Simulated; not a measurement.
# GaCuP: from a guess to a relaxed structure

The task: take a trial cell of GaCuP to zero force and stress.

Method: DFT PBE, scalar-relativistic, plane waves, PAW.

2 further runs of the same task are left out: 1 that didn't finish, 1 set aside as unsound or not needed.

### 1 The starting structure

Symmetry: P4/mmm, No. 123, tetragonal system. Conventional cell: a = 3.775 Å, b = 3.775 Å, c = 7.662 Å, α = 90.00°, β = 90.00°, γ = 90.00°. Around Ga (site symmetry 4/mmm) lie 4 Cu at 2.67 Å. Cu (site symmetry 4/mmm) has 4 Ga at 2.67 Å and 4 Cu at 3.77 Å and 2 P at 3.83 Å as nearest neighbours. P (site symmetry 4/mmm) is surrounded by 4 P at 3.77 Å and 2 Cu at 3.83 Å.

Structure file:

```
CELL_PARAMETERS angstrom
3.77480 0.00000 0.00000
0.00000 3.77480 0.00000
0.00000 0.00000 7.66191
ATOMIC_POSITIONS crystal
Ga 0.00000 0.00000 0.50000
Cu 0.50000 0.50000 0.50000
P 0.50000 0.50000 0.00000
```

A structure generator made this guess: random cell by space group and Wyckoff sites (P4/mmm, No. 123). Its size is a rough estimate.

### 2 A first look at the guess

Input file input.yaml:

```yaml
crystal:
  lattice:
    - [3.77480446, 0.0, 0.0]
    - [0.0, 3.77480446, 0.0]
    - [0.0, 0.0, 7.66191056]
  atoms:
    - { symbol: Ga, position: [0.0, 0.0, 0.5] }
    - { symbol: Cu, position: [0.5, 0.5, 0.5] }
    - { symbol: P, position: [0.5, 0.5, 0.0] }
basis:
  ecutwfc: 420
kpoints:
  mp_grid: { grid: [4, 4, 2] }
hamiltonian:
  xc: pbe
scf:
  occupations: { method: gaussian, width: 0.1 }
  lower_state_search: "off"
output:
  forces: true
  stress: true
  eigenvalues: true
```

Started as:

```console
$ dft run input.yaml --threads 1 --pin off --max-ram 2048MiB --backend cpu --events-out ev --progress --plain --runs-dir out
```

The log of the run, shortened:

```text
Warning: RAYON_NUM_THREADS=1 ignored (pool sized by the plan → 1); use --threads N
[...]
Pseudopotentials: kind: paw
Pseudopotential: Ga, paw, valence charge 13, recommended cutoff 420 eV (normal), Ga.paw
Pseudopotential: Cu, paw, valence charge 19, recommended cutoff 420 eV (normal), Cu.paw
Pseudopotential: P, paw, valence charge 5, recommended cutoff 420 eV (normal), P.paw
Functional definition: PBE
[...]
Crystal: 3 atoms, lattice volume = 109.176 Å³
Basis set: ecut = 420 eV, 2105 PW (Γ), exchange–correlation on 54×54×108 points (8 copies of the dense FFT grid, shifted against one another)
Bands: 23, of which v1, the nominal top of the filled ones, is band 19 counted from 1 (18 counted from 0)
Symmetry: 16 space group operations
[...]
SCF iter   8: F=-11159.085362 eV  HF=-11159.085362 eV  |F-HF|=1.58e-8  |Δ(HF+E_count)|=   4.82e-7  Δρ=4.57e-6  dr2=6.08e-8  ethr=2.70e-10  ⟨swp⟩=5.4  Hψ=1368  notcnv=0
[...]
SCF converged after 8 iterations
Free energy (F): -11159.085362 eV
[...]
E sigma→0 (E₀):  -11159.076000 eV
Entropy (-TS):   -0.018725 eV (-6.242 meV/atom)
Fermi energy:    1.953678 eV
[...]
--- Forces (eV/Å), atoms counted from 1 ---
  atom   1  Ga     0.00000000     0.00000000     0.00000000
  atom   2  Cu     0.00000000     0.00000000     0.00000000
  atom   3  P      0.00000000     0.00000000     0.00000000
[...]
--- Stress (GPa, compression-positive) ---
       -7.408117       0.000000       0.000000
        0.000000      -7.408117       0.000000
        0.000000       0.000000      -6.940069
  P = ⅓ Tr σ = -7.2521 GPa (-72.521 kbar)
--- Band table (eV; the first three rows and the last of 12) ---
[... band rows left out ...]
[...]
```

It took 2.5 s on 1 thread of Intel Xeon Platinum 8259CL at 2.50GHz (Skylake/Cascade Lake), shared host; peak memory 0.42 GiB.

From the probe: pressure -7.3 GPa, largest force 0.00 eV/Å, gap on this mesh none (metal). A guess like this is first relaxed loosely on the coarse mesh.

### 3 A loose first relaxation

input.yaml, as its differences from that of step 2:

```diff
@@ -22 +22,6 @@
   eigenvalues: true
+relax:
+  adjacent_minimum: "off"
+  f_tol: 0.04
+  max_steps: 70
+  cell: { stress_tol: 0.4 }
```

Started as:

```console
$ dft run input.yaml --threads 1 --pin off --max-ram 2048MiB --backend cpu --events-out ev --progress --plain --runs-dir out
```

The log of the run:

```text
Warning: RAYON_NUM_THREADS=1 ignored (pool sized by the plan → 1); use --threads N
Engine: dft, x86_64-unknown-linux-gnu
Pseudopotentials: kind: paw
Pseudopotential: Ga, paw, valence charge 13, recommended cutoff 420 eV (normal), Ga.paw
Pseudopotential: Cu, paw, valence charge 19, recommended cutoff 420 eV (normal), Cu.paw
Pseudopotential: P, paw, valence charge 5, recommended cutoff 420 eV (normal), P.paw
Functional definition: PBE
  parameter kappa = 0.804
  parameter beta = 0.06672455060314922
  exchange = pbe_x(kappa = kappa, mu = beta*pi^2/3)
  correlation = pbe_c(beta = beta)
Crystal: 3 atoms, lattice volume = 109.176 Å³
Basis set: ecut = 420 eV, 2105 PW (Γ), exchange–correlation on 54×54×108 points (8 copies of the dense FFT grid, shifted against one another)
Bands: 23, of which v1, the nominal top of the filled ones, is band 19 counted from 1 (18 counted from 0)
Symmetry: 16 space group operations
Space group: P4/mmm (ITA 123), of the structure as read, at distance tolerance 4.8e-5 Å
k-points: 12 of 32
Non-local potential: Ga, projectors of the file, l = 0: 2, l = 1: 2, l = 2: 3, l = 3: 1
Non-local potential: Cu, projectors of the file, l = 0: 3, l = 1: 2, l = 2: 3, l = 3: 1
Non-local potential: P, projectors of the file, l = 0: 2, l = 1: 2, l = 2: 2
PAW form: soft (Blöchl's): semilocal exchange-correlation on the pseudo side does not see the compensation charge
PAW one-centre angular grid: Ga, 590 points (default); XC on 64 Gauss nodes
PAW one-centre angular grid: Cu, 590 points (default); XC on 64 Gauss nodes
PAW one-centre angular grid: P, 110 points (default); XC on 64 Gauss nodes
Initial density: superposition of atomic densities (neutral atoms: chi_scale 0, normalization atom), corrected by the library's trained network
Initial wavefunctions: pseudopotential atomic-orbital guess
Functional: x = pbe(κ = 0.804, μ = 0.2195149727645171), c = pbe(β = 0.06672455060314922)
SCF iter   1: F=—  HF=-11159.087034 eV  |F-HF|=—  |Δ(HF+E_count)|=         —  Δρ=2.61e-3  dr2=4.37e-2  ethr=1.77e-3  ⟨swp⟩=5.8  Hψ=1181  notcnv=0
preconditioner: auto → LDOS  [metal: Δε(μ)=0.090 eV  Ē_g=9.327 eV  σ=0.100 eV  W_gap=0.47  n_scr=16 (ndim 8)  ℏωp=19.1 eV  f_vac=0.150  D(μ)=3.68/eV (n_scr^D=30)  β→1.0]
SCF iter   2: F=—  HF=-11159.089322 eV  |F-HF|=—  |Δ(HF+E_count)|=   2.29e-3  Δρ=4.21e-3  dr2=5.29e-2  ethr=1.18e-4  ⟨swp⟩=1.6  Hψ=402  notcnv=0
SCF iter   3: F=—  HF=-11159.087540 eV  |F-HF|=—  |Δ(HF+E_count)|=   1.78e-3  Δρ=4.32e-3  dr2=1.46e-2  ethr=1.18e-4  ⟨swp⟩=2.0  Hψ=370  notcnv=0
SCF iter   4: F=—  HF=-11159.085331 eV  |F-HF|=—  |Δ(HF+E_count)|=   2.21e-3  Δρ=2.30e-4  dr2=1.70e-4  ethr=3.96e-5  ⟨swp⟩=2.0  Hψ=439  notcnv=0
SCF iter   5: F=—  HF=-11159.085373 eV  |F-HF|=—  |Δ(HF+E_count)|=   4.23e-5  Δρ=1.75e-4  dr2=5.03e-5  ethr=4.59e-7  ⟨swp⟩=2.0  Hψ=451  notcnv=0
SCF iter   6: F=—  HF=-11159.085361 eV  |F-HF|=—  |Δ(HF+E_count)|=   1.19e-5  Δρ=8.46e-5  dr2=1.86e-5  ethr=1.36e-7  ⟨swp⟩=2.1  Hψ=433  notcnv=0
SCF iter   7: F=—  HF=-11159.085362 eV  |F-HF|=—  |Δ(HF+E_count)|=   4.64e-7  Δρ=2.80e-5  dr2=2.23e-6  ethr=5.02e-8  ⟨swp⟩=2.2  Hψ=411  notcnv=0
SCF iter   8: F=-11159.085362 eV  HF=-11159.085362 eV  |F-HF|=1.58e-8  |Δ(HF+E_count)|=   4.82e-7  Δρ=4.57e-6  dr2=6.08e-8  ethr=2.70e-10  ⟨swp⟩=5.4  Hψ=1368  notcnv=0
SCF 1 converged in 8 iterations: F = -11159.085362 eV  dr2 = 6.08e-8
relax step   1: F+E_penalty+E_count = -11159.08536220 eV  Δ(F+E_penalty+E_count) = +0.000e0 eV  max|allowed force component| = 5.746e-29 eV/Å  Δτ_max = 0.0000 Å  P = -7.252 GPa  Ω = 109.176 Å³  (8 SCF iters, dr2 threshold 1.00e-7 eV, accepted)
Crystal: 3 atoms, lattice volume = 94.067 Å³
Basis set: ecut = 420 eV, 1825 PW (Γ), exchange–correlation on 54×54×108 points (8 copies of the dense FFT grid, shifted against one another)
Initial density: handed on by an earlier stage of this run
Initial wavefunctions: those handed on with the density
iter 1 solved again at ethr=1.00e-3 eV; its pass at ethr=3.10e-3 eV (dr2=3.70e-1 eV) is discarded
SCF iter   1: F=—  HF=-11159.852588 eV  |F-HF|=—  |Δ(HF+E_count)|=         —  Δρ=2.08e-2  dr2=3.74e-1  ethr=1.00e-3  ⟨swp⟩=1.1  Hψ=1632  notcnv=0
preconditioner: auto → LDOS  [insulator: Δε(μ)=0.181 eV  Ē_g=9.733 eV  σ=0.100 eV  W_gap=0.75  n_scr=16 (ndim 8)  ℏωp=20.6 eV  f_vac=0.086  D(μ)=3.27/eV (n_scr^D=28)  ε∞_Penn≈5.5  β→1.0]
SCF iter   2: F=—  HF=-11160.147064 eV  |F-HF|=—  |Δ(HF+E_count)|=   2.94e-1  Δρ=5.36e-2  dr2=1.60e0  ethr=1.00e-3  ⟨swp⟩=2.9  Hψ=597  notcnv=0  recentre
SCF iter   3: F=—  HF=-11159.796317 eV  |F-HF|=—  |Δ(HF+E_count)|=   3.51e-1  Δρ=4.80e-3  dr2=3.07e-2  ethr=1.00e-3  ⟨swp⟩=2.8  Hψ=661  notcnv=0  defer=2
SCF iter   4: F=—  HF=-11159.791783 eV  |F-HF|=—  |Δ(HF+E_count)|=   4.53e-3  Δρ=2.71e-3  dr2=8.43e-3  ethr=8.31e-5  ⟨swp⟩=2.0  Hψ=464  notcnv=0  defer=2
SCF iter   5: F=—  HF=-11159.791219 eV  |F-HF|=—  |Δ(HF+E_count)|=   5.64e-4  Δρ=3.20e-4  dr2=9.32e-5  ethr=2.28e-5  ⟨swp⟩=1.8  Hψ=310  notcnv=0  defer=2
SCF iter   6: F=—  HF=-11159.791190 eV  |F-HF|=—  |Δ(HF+E_count)|=   2.86e-5  Δρ=1.95e-4  dr2=2.95e-5  ethr=2.52e-7  ⟨swp⟩=2.0  Hψ=422  notcnv=0  defer=2
SCF iter   7: F=—  HF=-11159.791189 eV  |F-HF|=—  |Δ(HF+E_count)|=   1.21e-6  Δρ=6.80e-5  dr2=4.55e-6  ethr=7.97e-8  ⟨swp⟩=2.1  Hψ=370  notcnv=0  defer=2
SCF iter   8: F=—  HF=-11159.791189 eV  |F-HF|=—  |Δ(HF+E_count)|=   1.47e-7  Δρ=1.55e-5  dr2=3.00e-7  ethr=1.23e-8  ⟨swp⟩=2.1  Hψ=423  notcnv=0  defer=2
SCF iter   9: F=-11159.791189 eV  HF=-11159.791189 eV  |F-HF|=2.15e-8  |Δ(HF+E_count)|=   9.02e-8  Δρ=7.39e-6  dr2=5.10e-8  ethr=8.11e-10  ⟨swp⟩=6.6  Hψ=1244  notcnv=0
SCF 2 converged in 9 iterations: F = -11159.791189 eV  dr2 = 5.10e-8
relax step   2: F+E_penalty+E_count = -11159.79118893 eV  Δ(F+E_penalty+E_count) = -7.058e-1 eV  max|allowed force component| = 5.259e-31 eV/Å  Δτ_max = 0.0000 Å  P = -7.492 GPa  Ω = 94.067 Å³  energy of the carried Pulay correction = +2.134e-3 eV  (9 SCF iters, dr2 threshold 3.00e-7 eV, accepted)
Crystal: 3 atoms, lattice volume = 83.423 Å³
Basis set: ecut = 420 eV, 1619 PW (Γ), exchange–correlation on 54×54×108 points (8 copies of the dense FFT grid, shifted against one another)
iter 1 solved again at ethr=5.04e-4 eV; its pass at ethr=3.10e-3 eV (dr2=1.86e-1 eV) is discarded
SCF iter   1: F=—  HF=-11160.346259 eV  |F-HF|=—  |Δ(HF+E_count)|=         —  Δρ=1.70e-2  dr2=1.89e-1  ethr=5.04e-4  ⟨swp⟩=1.2  Hψ=1663  notcnv=0
preconditioner: auto → LDOS  [insulator: Δε(μ)=0.196 eV  Ē_g=10.104 eV  σ=0.100 eV  W_gap=0.68  n_scr=16 (ndim 8)  ℏωp=21.9 eV  f_vac=0.037  D(μ)=2.43/eV (n_scr^D=16)  ε∞_Penn≈5.7  β→1.0]
SCF iter   2: F=—  HF=-11160.563149 eV  |F-HF|=—  |Δ(HF+E_count)|=   2.17e-1  Δρ=4.79e-2  dr2=1.15e0  ethr=5.04e-4  ⟨swp⟩=3.1  Hψ=598  notcnv=0  recentre
SCF iter   3: F=—  HF=-11160.316000 eV  |F-HF|=—  |Δ(HF+E_count)|=   2.47e-1  Δρ=3.30e-3  dr2=8.76e-3  ethr=5.04e-4  ⟨swp⟩=2.8  Hψ=655  notcnv=0  defer=2
SCF iter   4: F=—  HF=-11160.314695 eV  |F-HF|=—  |Δ(HF+E_count)|=   1.30e-3  Δρ=1.60e-3  dr2=2.00e-3  ethr=2.37e-5  ⟨swp⟩=2.0  Hψ=460  notcnv=0  defer=2
SCF iter   5: F=—  HF=-11160.314674 eV  |F-HF|=—  |Δ(HF+E_count)|=   2.15e-5  Δρ=3.38e-4  dr2=8.58e-5  ethr=5.42e-6  ⟨swp⟩=1.5  Hψ=301  notcnv=0  defer=2
SCF iter   6: F=—  HF=-11160.314657 eV  |F-HF|=—  |Δ(HF+E_count)|=   1.73e-5  Δρ=1.68e-4  dr2=1.99e-5  ethr=2.32e-7  ⟨swp⟩=2.0  Hψ=468  notcnv=0  defer=2
SCF iter   7: F=—  HF=-11160.314655 eV  |F-HF|=—  |Δ(HF+E_count)|=   1.27e-6  Δρ=7.04e-5  dr2=3.27e-6  ethr=5.39e-8  ⟨swp⟩=2.5  Hψ=412  notcnv=0  defer=2
SCF iter   8: F=-11160.314655 eV  HF=-11160.314655 eV  |F-HF|=1.06e-8  |Δ(HF+E_count)|=   2.42e-7  Δρ=1.30e-5  dr2=1.34e-7  ethr=8.11e-10  ⟨swp⟩=5.8  Hψ=1425  notcnv=0
SCF 3 converged in 8 iterations: F = -11160.314655 eV  dr2 = 1.34e-7
relax step   3: F+E_penalty+E_count = -11160.31465550 eV  Δ(F+E_penalty+E_count) = -5.235e-1 eV  max|allowed force component| = 8.088e-28 eV/Å  Δτ_max = 0.0000 Å  P = -7.098 GPa  Ω = 83.423 Å³  energy of the carried Pulay correction = +3.836e-3 eV  (8 SCF iters, dr2 threshold 3.00e-7 eV, accepted)
[... from here on, the SCF cycles and remarks between the steps are left out ...]
relax step   4: F+E_penalty+E_count = -11160.75651158 eV  Δ(F+E_penalty+E_count) = -4.419e-1 eV  max|allowed force component| = 7.859e-28 eV/Å  Δτ_max = 0.0000 Å  P = -6.675 GPa  Ω = 76.014 Å³  energy of the carried Pulay correction = +5.134e-3 eV  (9 SCF iters, dr2 threshold 3.00e-7 eV, accepted)
relax step   5: F+E_penalty+E_count = -11161.19138329 eV  Δ(F+E_penalty+E_count) = -4.349e-1 eV  max|allowed force component| = 1.643e-29 eV/Å  Δτ_max = 0.0000 Å  P = -6.279 GPa  Ω = 70.299 Å³  energy of the carried Pulay correction = +6.207e-3 eV  (6 SCF iters, dr2 threshold 3.00e-7 eV, accepted)
relax step   6: F+E_penalty+E_count = -11161.68451404 eV  Δ(F+E_penalty+E_count) = -4.931e-1 eV  max|allowed force component| = 2.524e-29 eV/Å  Δτ_max = 0.0000 Å  P = -5.946 GPa  Ω = 65.520 Å³  energy of the carried Pulay correction = +7.156e-3 eV  (7 SCF iters, dr2 threshold 3.00e-7 eV, accepted)
relax step   7: F+E_penalty+E_count = -11162.17958278 eV  Δ(F+E_penalty+E_count) = -4.951e-1 eV  max|allowed force component| = 1.010e-28 eV/Å  Δτ_max = 0.0000 Å  P = -4.974 GPa  Ω = 61.148 Å³  energy of the carried Pulay correction = +8.069e-3 eV  (7 SCF iters, dr2 threshold 3.00e-7 eV, accepted)
relax step   8: F+E_penalty+E_count = -11162.63870266 eV  Δ(F+E_penalty+E_count) = -4.591e-1 eV  max|allowed force component| = 4.944e-29 eV/Å  Δτ_max = 0.0000 Å  P = -3.187 GPa  Ω = 57.436 Å³  energy of the carried Pulay correction = +8.880e-3 eV  (8 SCF iters, dr2 threshold 3.00e-7 eV, accepted)
relax step   9: F+E_penalty+E_count = -11162.86851492 eV  Δ(F+E_penalty+E_count) = -2.298e-1 eV  max|allowed force component| = 3.944e-31 eV/Å  Δτ_max = 0.0000 Å  P = +0.260 GPa  Ω = 54.536 Å³  energy of the carried Pulay correction = +9.535e-3 eV  (7 SCF iters, dr2 threshold 3.00e-7 eV, accepted)
relax step  10: F+E_penalty+E_count = -11162.87113014 eV  Δ(F+E_penalty+E_count) = -2.615e-3 eV  max|allowed force component| = 6.244e-28 eV/Å  Δτ_max = 0.0000 Å  P = +0.281 GPa  Ω = 54.612 Å³  energy of the carried Pulay correction = +9.516e-3 eV  (6 SCF iters, dr2 threshold 3.00e-7 eV, accepted)
Basis set: ecut = 420 eV, 1067 PW (Γ), exchange–correlation on 48×48×64 points (8 copies of the dense FFT grid, shifted against one another)
Initial wavefunctions: pseudopotential atomic-orbital guess (no wavefunctions were taken with the density)
iter 1 solved again at ethr=8.01e-8 eV; its pass at ethr=3.10e-3 eV (dr2=2.97e-5 eV) is discarded
SCF iter   1: F=—  HF=-11162.865903 eV  |F-HF|=—  |Δ(HF+E_count)|=         —  Δρ=4.49e-4  dr2=3.00e-5  ethr=8.01e-8  ⟨swp⟩=3.6  Hψ=2043  notcnv=0
preconditioner: auto → none  [insulator: Δε(μ)=0.330 eV  Ē_g=11.507 eV  σ=0.100 eV  W_gap=0.81  n_scr=14 (ndim 8)  ℏωp=27.1 eV  f_vac=0.001  D(μ)=1.42/eV (n_scr^D=6)  ε∞_Penn≈6.5]
SCF iter   2: F=—  HF=-11162.865923 eV  |F-HF|=—  |Δ(HF+E_count)|=   2.02e-5  Δρ=3.99e-4  dr2=3.78e-5  ethr=8.01e-8  ⟨swp⟩=2.1  Hψ=492  notcnv=0
SCF iter   3: F=—  HF=-11162.865929 eV  |F-HF|=—  |Δ(HF+E_count)|=   5.78e-6  Δρ=1.87e-4  dr2=1.02e-5  ethr=8.01e-8  ⟨swp⟩=2.0  Hψ=446  notcnv=0
SCF iter   4: F=—  HF=-11162.865913 eV  |F-HF|=—  |Δ(HF+E_count)|=   1.62e-5  Δρ=1.60e-5  dr2=4.75e-8  ethr=2.74e-8  ⟨swp⟩=2.0  Hψ=477  notcnv=0
SCF iter   5: F=—  HF=-11162.865921 eV  |F-HF|=—  |Δ(HF+E_count)|=   8.10e-6  Δρ=2.36e-6  dr2=2.40e-9  ethr=1.28e-10  ⟨swp⟩=2.0  Hψ=500  notcnv=0
SCF iter   6: F=-11162.865921 eV  HF=-11162.865921 eV  |F-HF|=4.26e-10  |Δ(HF+E_count)|=   1.15e-9  Δρ=1.00e-6  dr2=3.07e-10  ethr=5.19e-12  ⟨swp⟩=5.7  Hψ=1132  notcnv=0
SCF 11 converged in 6 iterations: F = -11162.865921 eV  dr2 = 3.07e-10
relax step  11: F+E_penalty+E_count = -11162.86592095 eV  Δ(F+E_penalty+E_count) = +5.209e-3 eV  max|allowed force component| = 5.658e-28 eV/Å  Δτ_max = 0.0000 Å  P = +0.256 GPa  Ω = 54.612 Å³  stress off target by 3.66e-1 GPa  SCF on the basis re-selected at this cell (its energy is not comparable with the rows above)  (6 SCF iters)
basis re-selected at this cell: Δ(F+E_penalty+E_count) = +5.209e-3 eV, ΔP = -0.025 GPa vs the last step (what re-selecting the basis moved, of the pressure what is left beyond the Pulay correction that the steps carried, after the strain that the cell walked since its last selection, with what the two solves' SCF thresholds leave and, on support functions, any second-order correction that the steps lacked; it is no measure of the basis error at this ecutwfc). The dense FFT grid was sized anew with the basis: this SCF ran on 24×24×32 points, the steps before it on 27×27×54, so part of this shift can come from that change (see relax.cell in the input reference). This SCF's stress stands 3.66e-1 GPa from its target on what of the cell is left free (relax.cell.stress_tol is 4.00e-1 GPa) and its largest allowed force component is 5.66e-28 eV/Å (relax.f_tol is 4.00e-2 eV/Å): within both
SCF converged after 6 iterations
Free energy (F): -11162.865921 eV
Harris-Foulkes:  -11162.865921 eV  (|F-HF|=4.26e-10)
Internal energy: -11162.858832 eV  (E = F + TS)
E sigma→0 (E₀):  -11162.862377 eV
Entropy (-TS):   -0.007089 eV (-2.363 meV/atom)
Fermi energy:    8.839146 eV
--- Per-component energies (eV) ---
  E_band       = -547.533658
  E_kinetic    = 481.002753
  E_local      = -8215.417681  (includes V_loc(G=0)·N_el)
  E_nonlocal   = 843.328322
  E_hartree    = 3718.094081
  E_xc         = -219.015459
  E_vxc        = -232.574569  (∫ρ·V_xc dr)
  E_paw        = -4214.920539  (= ΣΔE_a)
  E_vpaw       = -860.060304  (= ΣTr[D̂ρ^β])
  E_aug_tail   = 0.000176  (compensation charges beyond the density's cutoff)
  E_ewald      = -3555.930485
  E_smearing   = -0.007089  (= −TS)
  E_closure    = 0.000000  (closes the sum)
  Σ components = -11162.865921   (vs F -11162.865921, Δ=0.00e0)
--- Forces (eV/Å), atoms counted from 1 ---
  atom   1  Ga    -0.00000000    -0.00000000     0.00000000
  atom   2  Cu    -0.00000000     0.00000000     0.00000000
  atom   3  P      0.00000000     0.00000000     0.00000000
  max |Σ_I F_I| component: 1.10e-27 eV/Å
--- Stress (GPa, compression-positive) ---
        0.365959       0.000000      -0.000000
        0.000000       0.365959      -0.000000
       -0.000000      -0.000000       0.036385
  P = ⅓ Tr σ = 0.2561 GPa (2.561 kbar)
--- Band table (eV; the first three rows and the last of 12) ---
  k-point 0: bands = ["-104.3419", "-61.7335", "-61.7335", "-61.6695", "-5.9259", "-5.9019", "-5.8930", "-5.8297", "-5.8297", "-2.6757", "2.0413", "5.0116", "5.1871", "5.5920", "5.5947", "5.5947", "6.6389", "9.0745", "9.0745", "13.2204", "13.7782", "13.7782", "14.1686"]
  k-point 1: bands = ["-104.3418", "-61.7336", "-61.7336", "-61.6696", "-5.9231", "-5.9015", "-5.8929", "-5.8312", "-5.8312", "-1.6517", "-0.1407", "4.3059", "5.2011", "5.4522", "5.4522", "5.5938", "10.3209", "10.3209", "11.1693", "11.2775", "11.7458", "11.7458", "15.2312"]
  k-point 2: bands = ["-104.3418", "-61.7341", "-61.7335", "-61.6695", "-5.9092", "-5.8895", "-5.8544", "-5.8461", "-5.8265", "-2.1199", "2.2681", "5.0040", "5.1048", "5.2919", "5.6008", "5.9403", "6.2597", "7.2322", "9.6320", "10.8285", "12.7803", "14.4780", "14.6282"]
  k-point 11: bands = ["-104.3418", "-61.7346", "-61.7346", "-61.6695", "-5.9607", "-5.8634", "-5.8634", "-5.8547", "-5.7526", "0.2166", "3.2624", "4.0926", "4.8335", "4.8335", "5.8217", "6.8292", "6.8292", "7.1626", "7.7077", "7.7077", "8.3335", "10.2250", "17.2482"]
--- Relaxed structure (10 steps of the walk, 10 accepted, 1 SCFs on fresh bases) ---
  F+E_penalty+E_count = -11162.86592095 eV   max|allowed force component| = 5.658e-28 eV/Å   (the final SCF, on the basis selected at the relaxed cell)
  cell:  # Å, volume = 54.6116 Å³
    - [3.4352814513338736, 3.650655521228243e-33, 0.0]
    - [3.650655521228243e-33, 3.4352814513338736, 0.0]
    - [0.0, 0.0, 4.627647192946288]
  atoms:
    - { symbol: Ga, position: [9.87528685215032e-35, -1.6276120274314343e-36, 0.5000000000000001] }
    - { symbol: Cu, position: [0.5, 0.5, 0.5000000000000001] }
    - { symbol: P, position: [0.5, 0.5, 0.0] }
```

It took 30 s on 1 thread of Intel Xeon Platinum 8259CL at 2.50GHz (Skylake/Cascade Lake), shared host; peak memory 0.45 GiB.

The steps of the relaxation:

```csv
step,E - E(step 1) (eV/cell),largest force component (eV/Å),pressure (GPa),volume (Å³)
1,0.0000,0.0000,-7.25,109.18
2,-0.7058,0.0000,-7.49,94.07
3,-1.2293,0.0000,-7.10,83.42
4,-1.6712,0.0000,-6.68,76.01
5,-2.1060,0.0000,-6.28,70.30
6,-2.5992,0.0000,-5.95,65.52
7,-3.0942,0.0000,-4.97,61.15
8,-3.5533,0.0000,-3.19,57.44
9,-3.7832,0.0000,0.26,54.54
10,-3.7858,0.0000,0.28,54.61
11,-3.7806,0.0000,0.26,54.61
```

Step 1 is the start. Step 11 repeats the geometry before it on a plane-wave basis chosen anew for that cell, so its energy need not be comparable with the rows above.

|  | before | after | change |
| --- | --- | --- | --- |
| a (Å) | 3.775 | 3.435 | -9.0 % |
| b (Å) | 3.775 | 3.435 | -9.0 % |
| c (Å) | 7.662 | 4.628 | -39.6 % |
| volume (Å³/atom) | 36.39 | 18.20 | -50.0 % |
| shortest distance (Å) | 2.669 | 2.314 | -13.3 % |
| space group (0.01 Å) | P4/mmm | P4/mmm | same |

Forces and stress were held to the start's 16 operations: a distortion of lower symmetry was not tested.

(Continued in part 2 of 3.)
